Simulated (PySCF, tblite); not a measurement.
# C₄H₄F₃S−: geometry, infrared bands and NMR shifts

What infrared bands and NMR shifts should C₄H₄F₃S− (`FC(F)(F)[C@@H]1C[C@H]1[S-]`) show?

Programs: tblite 0.8.0 and PySCF 2.14.0, with density-fitted response routines of our own. Each step states its level of theory. These are calculated values for one molecule in the gas phase, unless marked as measured. Atoms are numbered from 0 throughout.

**1. Starting geometry**

12 atoms, charge -1, multiplicity 1; geometry from: force field or distance geometry start.

Bonds of the start (Å): F0–C1 1.38, C1–F2 1.39, C1–F3 1.39, C1–C4 1.51, C4–C5 1.50, C5–C6 1.52, C6–S7 1.78, C6–C4 1.52, C4–H8 1.12, C5–H9 1.10, C5–H10 1.11, C6–H11 1.09.

**2. Geometry optimisation with GFN2-xTB**

Job settings and geometry (Å):

```
{"job": {"kind": "relax", "xc": "GFN2-xTB", "basis": "xTB"}, "charge": -1, "multiplicity": 1}
F      1.272700    -2.035000    -0.063800
C      1.301200    -0.651900    -0.072000
F      1.498400    -0.196800    -1.369600
F      2.386000    -0.199800     0.667300
C      0.077100    -0.039900     0.567300
C     -1.282500    -0.297300    -0.014600
C     -0.563600     0.997900    -0.347200
S     -0.976000     2.487100     0.536900
H      0.089800     0.140000     1.672400
H     -2.208500    -0.178900     0.572800
H     -1.334100    -1.097200    -0.781000
H     -0.259300     1.071100    -1.394500
```

The run is started by

```bash
$ OMP_NUM_THREADS=1 python probes_run.py task.json out
```

One launch serves the whole session: the jobs run in the order shown.

The log of the run:

```text
step      E/eV     max force
  0    -768.48450    2.046
  1    -768.68208    1.394
  2    -768.85179    0.721
  3    -768.88068    0.564
  4    -768.94665    0.480
  5    -768.97583    0.472
  6    -769.00490    0.414
  7    -769.02085    0.332
  8    -769.03615    0.300
  9    -769.04663    0.274
 10    -769.05457    0.230
 11    -769.05974    0.187
 12    -769.06503    0.232
 13    -769.07034    0.240
 14    -769.07437    0.158
 15    -769.07691    0.113
 16    -769.07891    0.137
 17    -769.08089    0.166
 18    -769.08274    0.117
 19    -769.08437    0.107
 20    -769.08613    0.122
 21    -769.08841    0.156
 22    -769.09085    0.149
 23    -769.09251    0.089
 24    -769.09333    0.077
 25    -769.09378    0.067
 26    -769.09412    0.059
 27    -769.09441    0.045
 28    -769.09464    0.052
 29    -769.09485    0.043
 30    -769.09504    0.042
 31    -769.09519    0.033
 32    -769.09531    0.038
 33    -769.09545    0.042
 34    -769.09566    0.047
 35    -769.09597    0.059
 36    -769.09638    0.071
 37    -769.09683    0.065
 38    -769.09727    0.053
 39    -769.09767    0.055
 40    -769.09808    0.046
 41    -769.09853    0.058
 42    -769.09903    0.066
 43    -769.09953    0.074
 44    -769.10000    0.064
 45    -769.10051    0.074
 46    -769.10113    0.075
 47    -769.10188    0.102
 48    -769.10259    0.095
 49    -769.10320    0.071
 50    -769.10364    0.110
 51    -769.10436    0.126
 52    -769.10513    0.094
 53    -769.10648    0.082
 54    -769.10672    0.053
 55    -769.10710    0.038
 56    -769.10730    0.031
 57    -769.10744    0.029
 58    -769.10754    0.024
 59    -769.10762    0.023
 60    -769.10771    0.026
 61    -769.10781    0.023
 62    -769.10788    0.022
 63    -769.10793    0.024
 64    -769.10798    0.022
 65    -769.10802    0.015
 66    -769.10804    0.013
 67    -769.10806    0.010
 68    -769.10806    0.006
```

Along the way: (not every step is listed)

| step | energy from step 0 (eV) | largest force (eV/Å) |
| --- | --- | --- |
| 0 | 0.0000 | 2.0457 |
| 1 | -0.1976 | 1.3942 |
| 2 | -0.3673 | 0.7206 |
| 3 | -0.3962 | 0.5639 |
| 4 | -0.4621 | 0.4797 |
| 5 | -0.4913 | 0.4719 |
| 6 | -0.5204 | 0.4136 |
| 7 | -0.5363 | 0.3319 |
| 8 | -0.5516 | 0.2996 |
| 13 | -0.5858 | 0.2401 |
| 18 | -0.5982 | 0.1170 |
| 23 | -0.6080 | 0.0888 |
| 28 | -0.6101 | 0.0521 |
| 33 | -0.6110 | 0.0418 |
| 38 | -0.6128 | 0.0532 |
| 43 | -0.6150 | 0.0743 |
| 48 | -0.6181 | 0.0955 |
| 53 | -0.6220 | 0.0816 |
| 58 | -0.6230 | 0.0239 |
| 63 | -0.6234 | 0.0241 |
| 64 | -0.6235 | 0.0218 |
| 65 | -0.6235 | 0.0146 |
| 66 | -0.6235 | 0.0127 |
| 67 | -0.6236 | 0.0100 |
| 68 | -0.6236 | 0.0065 |

Close pairs (by a distance rule), those that changed most:

| bond | before (Å) | after (Å) | change (Å) |
| --- | --- | --- | --- |
| C1–F2 | 1.389 | 1.346 | -0.043 |
| C4–H8 | 1.120 | 1.083 | -0.037 |
| C1–F3 | 1.388 | 1.352 | -0.036 |
| C1–C4 | 1.511 | 1.479 | -0.032 |
| C6–S7 | 1.780 | 1.752 | -0.028 |
| C5–H10 | 1.109 | 1.083 | -0.026 |
| C5–H9 | 1.103 | 1.080 | -0.023 |
| C5–C6 | 1.518 | 1.502 | -0.016 |

The final coordinates are the input of the step that follows.

**3. Vibrational analysis with GFN2-xTB**

Job settings and geometry (Å):

```
{"job": {"kind": "ir", "xc": "GFN2-xTB", "basis": "xTB"}, "charge": -1, "multiplicity": 1}
F      1.365842    -2.004958     0.351974
C      1.275455    -0.687053    -0.029666
F      1.327591    -0.728240    -1.373784
F      2.455551    -0.158946     0.367257
C      0.090692     0.002896     0.524226
C     -1.246258    -0.241053    -0.134160
C     -0.613959     1.116575    -0.249206
S     -1.251427     2.508501     0.603088
H      0.123594     0.087334     1.603084
H     -2.096576    -0.346867     0.523287
H     -1.260868    -0.896997    -0.995962
H     -0.168437     1.348121    -1.216164
```

The log of the run:

```text
mode    cm-1     km/mol
  1      41.7      4.00
  2     114.4     11.09
  3     168.5      8.22
  4     242.1      1.18
  5     316.3      4.84
  6     345.3     17.26
  7     391.5      3.67
  8     478.2     12.89
  9     508.2      1.20
 10     582.7     29.14
 11     691.7     24.76
 12     764.2     25.40
 13     841.4     50.28
 14     892.8    115.78
 15     939.7    225.70
 16     960.7     53.04
 17     989.5     67.37
 18    1020.2    124.04
 19    1054.4     53.50
 20    1059.9     83.98
 21    1093.6     19.94
 22    1194.1    189.62
 23    1208.4     31.80
 24    1235.3     31.74
 25    1331.7    165.05
 26    1444.0     12.75
 27    2927.7     56.51
 28    3034.5     48.17
 29    3063.3     21.82
 30    3087.2     35.40
```

The strongest bands and the atoms that carry them (share of the mass-weighted mode):

| cm⁻¹ | km/mol | atoms |
| --- | --- | --- |
| 893 | 115.8 | C1 23 %, C4 22 %, F0 14 %, C5 11 % |
| 940 | 225.7 | C1 48 %, H8 16 %, C4 12 % |
| 990 | 67.4 | C6 22 %, H10 21 %, C4 19 %, C1 15 % |
| 1020 | 124.0 | C1 24 %, H8 23 %, C4 12 % |
| 1060 | 84.0 | H9 35 %, C1 19 %, C5 14 %, H8 11 % |
| 1194 | 189.6 | C1 52 %, H8 35 % |
| 1332 | 165.1 | C4 46 %, H8 13 %, C6 10 % |
| 2928 | 56.5 | H11 93 % |

**4. Shielding tensors: PBE0/pcSseg-1**

The job, as its differences from that of step 3:

```diff
@@ -1,2 +1,2 @@
-{"job": {"kind": "ir", "xc": "GFN2-xTB", "basis": "xTB"}, "charge": -1, "multiplicity": 1}
+{"job": {"kind": "nmr", "xc": "PBE0", "basis": "pcSseg-1"}, "charge": -1, "multiplicity": 1}
 F      1.365842    -2.004958     0.351974
```

Method: GIAO PBE0/pcSseg-1 NMR shielding, non-relativistic, gas phase.

The log of the run:

```text
coarse grid: 11712 points
cycle   1  E = -851.6675275119  dE =  1.245e+00  |g| = 9.510e-01  |ddm| = 3.203e+00
cycle   2  E = -851.5040081518  dE =  1.635e-01  |g| = 1.406e+00  |ddm| = 2.330e+00
cycle   3  E = -851.8508305959  dE = -3.468e-01  |g| = 9.400e-02  |ddm| = 1.396e+00
cycle   4  E = -851.8524692404  dE = -1.639e-03  |g| = 5.222e-02  |ddm| = 1.522e-01
cycle   5  E = -851.8530520650  dE = -5.828e-04  |g| = 9.897e-03  |ddm| = 5.243e-02
cycle   6  E = -851.8530726361  dE = -2.057e-05  |g| = 3.246e-03  |ddm| = 1.599e-02
cycle   7  E = -851.8530746117  dE = -1.976e-06  |g| = 9.678e-04  |ddm| = 5.218e-03
final grid: 112880 points
cycle   8  E = -851.9210599389  dE = -4.618e-05  |g| = 8.456e-03  |ddm| = 3.026e-02
cycle   9  E = -851.9210433864  dE =  1.655e-05  |g| = 1.239e-02  |ddm| = 2.079e-02
cycle  10  E = -851.9210754987  dE = -3.211e-05  |g| = 5.891e-04  |ddm| = 1.344e-02
cycle  11  E = -851.9210755584  dE = -5.965e-08  |g| = 2.971e-04  |ddm| = 1.123e-03
cycle  12  E = -851.9210755775  dE = -1.914e-08  |g| = 7.879e-05  |ddm| = 3.224e-04
cycle  13  E = -851.9210755788  dE = -1.260e-09  |g| = 1.830e-05  |ddm| = 7.800e-05
cycle  14  E = -851.9210755789  dE = -6.594e-11  |g| = 5.488e-06  |ddm| = 2.690e-05
converged SCF energy = -851.9210755789

GIAO shielding tensors (ppm)
atom      isotropic    diamagn.    paramagn.     s11        s22        s33       span
  0 F      239.165     474.757    -235.592    136.029    223.484    357.981    221.952
  1 C       47.217     239.882    -192.665     29.020     44.536     68.094     39.074
  2 F      264.644     475.939    -211.295    178.920    267.733    347.279    168.358
  3 F      247.007     473.231    -226.223    147.575    244.781    348.666    201.090
  4 C      154.063     252.729     -98.666    102.190    148.300    211.699    109.509
  5 C      163.614     251.603     -87.989    125.259    166.172    199.409     74.150
  6 C      154.460     246.584     -92.124    109.111    152.070    202.198     93.086
  7 S      614.003    1056.165    -442.161    424.146    466.127    951.737    527.591
  8 H       31.468      31.134       0.334     24.849     31.707     37.848     12.999
  9 H       31.830      31.258       0.572     26.583     29.526     39.382     12.799
 10 H       30.967      31.841      -0.874     25.232     28.879     38.791     13.558
 11 H       28.773      30.495      -1.721     19.976     28.936     37.408     17.432
```

Wall time 32 s (1 thread of Arm Neoverse N1, shared host); peak memory 0.73 GiB.

The references, computed at this level on geometries of the same kind, shield at (ppm): 1H TMS 31.72, 13C TMS 186.9, 19F CFCl3 170.9, 33S CS2 504. Their shielding less the atom's gives the shift. The references are single molecules in the gas phase. Atoms listed in one row are averaged.

| atoms | environment | σ (ppm) | δ (ppm) |
| --- | --- | --- | --- |
| C1 | CF3 carbon | 47.2 | 139.7 |
| C4 | three-membered-ring carbon | 154.1 | 32.9 |
| C6 | three-membered-ring carbon | 154.5 | 32.5 |
| C5 | three-membered-ring carbon | 163.6 | 23.3 |
| H11 | hydrogen on a three-membered-ring carbon | 28.77 | 2.94 |
| H10 | hydrogen on a three-membered-ring carbon | 30.97 | 0.75 |
| H8 | hydrogen on a three-membered-ring carbon | 31.47 | 0.25 |
| H9 | hydrogen on a three-membered-ring carbon | 31.83 | -0.11 |
| F0, F2, F3 | fluorine of a CF3 group | 250.3 | -79.3 |
| S7 | sulfur bonded to C | 614 | -110 |

The run also stored atomic charges by several schemes (e):

| atoms | Mulliken | IAO | Hirshfeld | ESP fit |
| --- | --- | --- | --- | --- |
| F0, F2, F3 | -0.30 | -0.31 | -0.13 | -0.23 |
| C1 | 0.83 | 0.79 | 0.25 | 0.57 |
| C4 | -0.33 | -0.22 | -0.10 | -0.28 |
| C5 | -0.12 | -0.30 | -0.12 | -0.27 |
| C6 | -0.26 | -0.18 | -0.09 | -0.10 |
| S7 | -0.63 | -0.71 | -0.64 | -0.80 |

Mayer bond orders: F0–C1 0.94, C1–F2 0.98, C1–F3 0.98, C1–C4 1.02, C4–C5 0.93, C5–C6 0.90, C6–S7 1.16, C6–C4 0.83.

Ring of atoms C4, C5, C6: NICS(0) -43.6, NICS(1) -8.8, NICS(1)zz -21.9 ppm.

The two faces differ (NICS(1)zz -19.4 and -24.5 ppm).

In rings of three or four atoms NICS is ruled by the nearby σ bonds, so it says little on aromaticity.

**5. What came out**

| quantity | value |
| --- | --- |
| strongest single infrared mode (GFN2-xTB) | 940 cm⁻¹, 226 km/mol |
| zero-point energy (GFN2-xTB) | 45.8 kcal/mol |
| 13C shifts against TMS (PBE0/pcSseg-1) | 139.7, 32.9, 32.5, 23.3 ppm |
| 1H shifts against TMS (PBE0/pcSseg-1) | 2.94, 0.75, 0.25, -0.11 ppm |
| 19F shifts against CFCl3 (PBE0/pcSseg-1) | -79.3 ppm |
| 33S shifts against CS2 (PBE0/pcSseg-1) | -110 ppm |

**Reading.** The optimisation took 68 steps and gained 0.624 eV; among the bonded pairs, C1–F2 changed most, from 1.389 to 1.346 Å. All 30 modes are real, so the xTB geometry is a minimum. The strongest single mode, at 940 cm⁻¹, is spread over several atoms, C1, H8, C4 among them. Unscaled tight-binding wavenumbers are off by several per cent, some by more. Its intensities can rank the bands wrongly. At PBE0/pcSseg-1: Shielding is most anisotropic at S7 (span 528 ppm, paramagnetic term -442 ppm). At PBE0/pcSseg-1 the HOMO lies above zero (+0.07 eV), as often for anions in the gas phase: self-interaction error lifts it, or the electron is held by the finite basis alone; counter-ions and solvent are missing.
